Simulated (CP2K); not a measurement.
**CH5FOSi (SMILES C[SiH](O)F) at GFN1-xTB**

Aim: the energy change on altering one bond length of CH5FOSi at GFN1-xTB, from 2 runs. 

Program for the calculation: CP2K 2026.2.

4 further runs of the same task are left out: 2 that didn't finish, 2 set aside as unsound or not needed. Runs told in other sessions of the task aren't counted.

## (1) The system as given

CH5FOSi: 9 atoms, total charge 0, spin state singlet. SMILES: `C[SiH](O)F`. The coordinates come from a PBE0-D4/def2-TZVP relaxation. This is one conformer, not always the lowest.

Bond lengths: C1–Si2 1.851 Å, Si2–O3 1.634 Å, Si2–F4 1.601 Å, C1–H5 1.093 Å, C1–H6 1.093 Å, C1–H7 1.093 Å, Si2–H8 1.477 Å, O3–H9 0.958 Å. Some angles: C1–Si2–O3 113.2°, C1–Si2–F4 107.2°, O3–Si2–F4 109.7°, C1–Si2–H8 113.7°, O3–Si2–H8 105.4°, F4–Si2–H8 107.6°, Si2–C1–H5 110.5°, Si2–C1–H6 110.6°, Si2–C1–H7 111.4°, Si2–O3–H9 119.0°.

## (2) A single-point energy at GFN1-xTB

File molecule.xyz:

```xyz
9

C     -1.059200     0.382700     0.202100
Si     0.598700    -0.059400    -0.491700
O      1.699800    -0.426000     0.658800
F      0.386100    -1.319200    -1.457200
H     -1.759300     0.624200    -0.601500
H     -0.982100     1.251700     0.860100
H     -1.484000    -0.445000     0.776700
H      1.214000     1.018000    -1.292600
H      1.474600    -1.073100     1.328200
```

File mol.inp:

```
&GLOBAL
    PROJECT mol
    RUN_TYPE ENERGY
    PRINT_LEVEL MEDIUM
&END GLOBAL

&FORCE_EVAL
    METHOD QUICKSTEP
    &DFT
        CHARGE 0
        MULTIPLICITY 1
        &QS
            METHOD XTB
            EPS_DEFAULT 1.0E-10
            &XTB
                GFN_TYPE 1
                CHECK_ATOMIC_CHARGES F
            &END XTB
        &END QS
        ! isolated system
        &POISSON
            PERIODIC NONE
            POISSON_SOLVER ANALYTIC
        &END POISSON
        ! SCF settings
        &SCF
            SCF_GUESS ATOMIC
            EPS_SCF 1.0E-06
            MAX_SCF 150
            ADDED_MOS 2
            &DIAGONALIZATION
                ALGORITHM STANDARD
            &END DIAGONALIZATION
            &MIXING
                METHOD BROYDEN_MIXING
                ALPHA 0.3
                NBUFFER 8
            &END MIXING
        &END SCF
        ! extra output
        &PRINT
            &MOMENTS
                PERIODIC F
                REFERENCE COM
                MAX_MOMENT 1
            &END MOMENTS
            &MO ON
                ENERGIES T
                OCCUPATION_NUMBERS T
                NDIGITS 6
                &EACH
                    QS_SCF 0
                &END EACH
                ADD_LAST NUMERIC
            &END MO
            &HIRSHFELD OFF
            &END HIRSHFELD
        &END PRINT
    &END DFT
    ! atoms, cell and kinds
    &SUBSYS
        &CELL
            ABC [angstrom] 19.5 18.6 18.8
            PERIODIC NONE
        &END CELL
        &TOPOLOGY
            COORD_FILE_NAME molecule.xyz
            COORD_FILE_FORMAT XYZ
            &CENTER_COORDINATES
            &END CENTER_COORDINATES
        &END TOPOLOGY
    &END SUBSYS
&END FORCE_EVAL
```

Run with:

```bash
$ OMP_NUM_THREADS=1 cp2k.psmp -i mol.inp -o mol.out
```

The log of the run:

```text
CP2K| version string:                                       CP2K version 2026.2
[...]
 GLOBAL| Method name                                                        CP2K
[...]
 GLOBAL| Run type                                                         ENERGY
[...]
                             - Atoms:                                          9
[...]
                             - Spherical basis functions:                     31
[...]
 Number of electrons:                                                         26
[...]
     1 NoMix/Diag. 0.30E+00    0.0     0.66681425       -16.5237569160 -1.65E+01
[...]
    72 Broy./Diag. 0.30E+00    0.0     0.00000045       -16.6635357318 -1.02E-06
  *** SCF run converged in    72 steps ***
[...]
 TB_DIPOLE| Moment [Debye]         -0.89720577       0.37174418       1.64106931
 TB_DIPOLE| Derivative [a.u.]       0.00000000       0.00000000       0.00000000
[...]
 ENERGY| Total FORCE_EVAL ( QS ) energy [hartree]            -16.663535731772690
[...]
```

It took 0.73 s on 1 thread of Arm Neoverse V1, shared host; peak memory 0.15 GiB.

## (3) The distorted shape, same level

File molecule.xyz:

```xyz
9

C     -1.389528     0.492679    -0.143048
Si     0.268372     0.050579    -0.836848
O      1.699800    -0.426000     0.658800
F      0.055772    -1.209221    -1.802348
H     -2.089628     0.734179    -0.946648
H     -1.312428     1.361679     0.514952
H     -1.814328    -0.335021     0.431552
H      0.883672     1.127979    -1.637748
H      1.474600    -1.073100     1.328200
```

File molecule.inp:

```
&GLOBAL
  PROJECT_NAME molecule
  RUN_TYPE ENERGY
  PRINT_LEVEL MEDIUM
&END

&FORCE_EVAL
  METHOD Quickstep
  &DFT
    &QS
      METHOD XTB
      EPS_DEFAULT 1.0E-10
      &XTB
        GFN_TYPE 1
        CHECK_ATOMIC_CHARGES F
      &END
    &END
    &POISSON
      PERIODIC NONE
      POISSON_SOLVER ANALYTIC
    &END
    &SCF
      SCF_GUESS ATOMIC
      EPS_SCF 1.0E-06
      MAX_SCF 150
      ADDED_MOS 2
      &DIAGONALIZATION
        ALGORITHM STANDARD
      &END
      &MIXING
        METHOD BROYDEN_MIXING
        ALPHA 0.3
        NBUFFER 8
      &END
    &END
    &PRINT
      &MOMENTS
        PERIODIC F
        REFERENCE COM
        MAX_MOMENT 1
      &END
      &MO ON
        ENERGIES T
        OCCUPATION_NUMBERS T
        NDIGITS 6
        &EACH
          QS_SCF 0
        &END
        ADD_LAST NUMERIC
      &END
      &HIRSHFELD OFF
      &END
    &END
  &END
  &SUBSYS
    &CELL
      ABC 19.8 18.6 19.1
      PERIODIC NONE
    &END
    &TOPOLOGY
      COORD_FILE_NAME molecule.xyz
      COORD_FILE_FORMAT XYZ
      &CENTER_COORDINATES
      &END
    &END
  &END
&END
```

Run with:

```bash
$ OMP_NUM_THREADS=1 cp2k.psmp -i molecule.inp -o molecule.out
```

The log of the run:

```text
CP2K| version string:                                       CP2K version 2026.2
[...]
 GLOBAL| Method name                                                        CP2K
[...]
 GLOBAL| Run type                                                         ENERGY
[...]
                             - Atoms:                                          9
[...]
                             - Spherical basis functions:                     31
[...]
 Number of electrons:                                                         26
[...]
     1 NoMix/Diag. 0.30E+00    0.0     1.51247307       -16.3834179985 -1.64E+01
[...]
    38 Broy./Diag. 0.30E+00    0.0     0.00000023       -16.6018274391  5.96E-06
  *** SCF run converged in    38 steps ***
[...]
 TB_DIPOLE| Moment [Debye]         -2.53476122       1.01307051       0.14691816
 TB_DIPOLE| Derivative [a.u.]       0.00000000       0.00000000       0.00000000
[...]
 ENERGY| Total FORCE_EVAL ( QS ) energy [hartree]            -16.601827439082161
[...]
```

Run time: 0.45 s. Hardware: 1 thread of Arm Neoverse V1, shared host; peak memory 0.15 GiB.

## (4) Outcome

Level: GFN1-xTB.

| quantity | value |
| --- | --- |
| first shape: total energy | -16.66354 Eh |
| first shape: dipole moment (from atomic charges alone) | 1.91 D |
| first shape: HOMO energy | -11.80 eV |
| first shape: LUMO energy | -3.92 eV |
| first shape: HOMO–LUMO gap | 7.89 eV |
| first shape: dispersion energy | -5.89 kJ/mol |
| distorted shape: total energy | -16.60183 Eh |
| distorted shape: dipole moment (from atomic charges alone) | 2.73 D |
| distorted shape: HOMO energy | -12.27 eV |
| distorted shape: LUMO energy | -5.77 eV |
| distorted shape: HOMO–LUMO gap | 6.50 eV |
| distorted shape: dispersion energy | -5.76 kJ/mol |
| energy change with the Si2–O3 bond stretched from 1.634 to 2.124 Å | 1.679 eV |

What this shows: With the Si2–O3 bond stretched from 1.634 to 2.124 Å the energy rises by 1.68 eV (39 kcal/mol). The first shape isn't relaxed at this level, so the change isn't measured from a minimum. The dipole (first shape) comes from point charges on the atoms alone, without atomic dipoles, so it is partial. The dipole (distorted shape) comes from point charges on the atoms alone, without atomic dipoles, so it is partial.
